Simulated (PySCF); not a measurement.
# [GeH3]− (SMILES [H][Ge-]([H])[H]) at FCI/STO-3G

What is the vertical ionisation energy of [GeH3]− at FCI/STO-3G? The job is set up through a Python script.

The calculation is run with PySCF 2.14.0.

8 further runs of the same task are left out: 8 set aside as unsound or not needed.

### 1 The structure to begin with

The species is [GeH3]− (4 atoms), meant as a singlet with charge -1. As SMILES, `[H][Ge-]([H])[H]`. Geometry: a GFN2-xTB relaxation, a rough one for these elements and not checked as a minimum.

Bond lengths: Ge1–H2 1.752 Å, Ge1–H3 1.754 Å, Ge1–H4 1.756 Å. Angles: H2–Ge1–H3 89.1°, H2–Ge1–H4 89.3°, H3–Ge1–H4 89.6°.

### 2 The energy at FCI/STO-3G

File input.py:

```python
from pyscf import gto, mcscf
from pyscf import fci

mol = gto.M(
    atom='''
Ge    -0.014211     0.010960     1.451329
H      2.687096    -0.059451    -0.461906
H     -1.280214     2.361156    -0.513476
H     -1.392671    -2.312685    -0.475928
''',
    charge=-1,
    unit='bohr',
    basis='sto-3g',
    max_memory=1860,
    verbose=3,
    spin=0,
)

mf = mol.RHF()
mf.conv_tol = 1e-10
mf.kernel()
if not mf.converged:
    mf = mf.newton().run(mf.mo_coeff, mf.mo_occ)

cas = mcscf.CASCI(mf, mf.mo_coeff.shape[-1] - 9, (mol.nelec[0] - 9, mol.nelec[1] - 9))  # full CI above the frozen core
cas.fcisolver = fci.direct_spin0.FCI(mol)  # even spin states alone
cas.kernel()
print('<S^2> = %.4f' % cas.fcisolver.spin_square(cas.ci, cas.ncas, cas.nelecas)[0])
e_tot = cas.e_tot
print('E = %.10f Eh' % e_tot)
```

Launch:

```bash
$ OMP_NUM_THREADS=1 python input.py
```

The program printed:

```text
converged SCF energy = -2053.23626036931
CASCI E = -2053.30595201392  E(CI) = -105.841731657414  S^2 = 0.0000000
<S^2> = 0.0000
E = -2053.3059520139 Eh
```

It took 0.82 s on 1 thread of Intel Xeon Platinum 8559C (Emerald Rapids), shared host; peak memory 0.13 GiB.

### 3 Doublet neutral GeH3

File input.py:

```python
from pyscf import gto, mcscf

mol = gto.M(
    atom='Ge -0.007520 0.005800 0.768010; H 1.421950 -0.031460 -0.244430; H -0.677460 1.249470 -0.271720; H -0.736970 -1.223820 -0.251850',
    max_memory=1860,
    spin=1,
    basis='sto-3g',
    verbose=3,
)

mf = mol.ROHF()
mf.conv_tol = 1e-10
mf.kernel()
if not mf.converged:
    mf = mf.newton().run(mf.mo_coeff, mf.mo_occ)

cas = mcscf.CASCI(mf, mf.mo_coeff.shape[-1] - 9, (mol.nelec[0] - 9, mol.nelec[1] - 9))  # full CI above the frozen core
cas.fix_spin_(ss=0.75)
cas.kernel()
e_final = cas.e_tot
print('E = %.10f Eh' % e_final)
```

Launch:

```bash
$ OMP_NUM_THREADS=1 python input.py
```

The program printed:

```text
converged SCF energy = -2053.3283297751
CASCI E = -2053.40659409081  E(CI) = -105.927758465339  S^2 = 0.7500000
E = -2053.4065940908 Eh
```

Run time: 1.5 s. Hardware: 1 thread of Intel Xeon Platinum 8559C (Emerald Rapids), shared host; peak memory 0.14 GiB.

### 4 What came out

Level: FCI/STO-3G, 9 core orbitals frozen.

```
                                                              quantity           value
                                         singlet [GeH3]−: total energy  -2053.30595 Eh
                  singlet [GeH3]−: HOMO energy (Hartree–Fock orbitals)         2.02 eV
                  singlet [GeH3]−: LUMO energy (Hartree–Fock orbitals)        18.56 eV
singlet [GeH3]−: HOMO–LUMO gap (to an unbound level, set by the basis)        16.54 eV
          singlet [GeH3]−: correlation energy (9 core orbitals frozen)       -69.7 mEh
                                    doublet neutral GeH3: total energy  -2053.40659 Eh
            doublet neutral GeH3: dipole moment (Hartree–Fock density)          1.96 D
     doublet neutral GeH3: correlation energy (9 core orbitals frozen)       -78.3 mEh
                   vertical detachment energy (to the doublet neutral)       -2.739 eV
```

**Reading.** The species is unbound against losing an electron at this level, by 2.74 eV (−264 kJ/mol); missing correlation or diffuse functions can give that sign where the real anion is bound. In a minimal basis such a difference can be off by several eV, whatever the method. The HOMO (singlet [GeH3]−) lies at positive energy, 2.02 eV: the electron is unbound at this level or held by a compact basis; values depend on the basis.
